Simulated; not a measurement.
Runs of the program on PtSe. It takes space group P-6m2 (No. 187, hexagonal). Conventional cell: a = 3.702 Å, b = 3.702 Å, c = 3.613 Å, α = 90.00°, β = 90.00°, γ = 120.00°. Around Pt (site symmetry -6m2) lie 6 Se at 2.80 Å. Se (site symmetry -6m2) is surrounded by 6 Pt at 2.80 Å. The cell comes from a database or a generator and needn't be the stable form of this composition.

```tsv
level	cutoff (eV)	gap on the mesh (eV)	pressure (GPa)	relaxed volume (Å³/atom)
revPBE	420	none	0.0	(a)
PBEsol	420	none	0.0	18.43
RPBE	420	none	0.0	19.70
BLYP	420	none	0.0	20.69
LDA	420	none	0.0	18.07
r2SCAN	500	none	0.0	(b)
```

Alike in all rows: task relaxation of cell and atoms; potentials or basis built-in PAW; no spin polarisation; cell relaxed; k mesh 8 × 8 × 7; smearing fermi-dirac 0.05 eV.

Problem. Fill in the values left out.

Solution. (a) 19.57; (b) 18.79.

Caveats: the plane-wave basis is chosen anew once the cell has moved, so the energies of steps on either side of that aren't comparable; the PAW data sets come from PBE, with cores solved anew for the run's functional, which leaves a small shift of forces and pressure; the volume moved by over 15 % (some runs).

A k mesh can miss the band edges, and the runs leave out spin-orbit coupling on Pt, Se.

A gap of «none» marks a metal or a gap under the smearing width.

Runs at the PBE level aren't shown here.

Wall time of the runs with 2 atoms in the input: revPBE cell relaxation, 15 s; RPBE cell relaxation, 16 s; BLYP cell relaxation, 16 s; LDA cell relaxation, 19 s; PBEsol cell relaxation, 20 s; r2SCAN cell relaxation, 31 s. They ran on 2 threads of Arm Neoverse V1. This isn't a like-for-like benchmark. The hosts were shared with other jobs. The program was a development build.
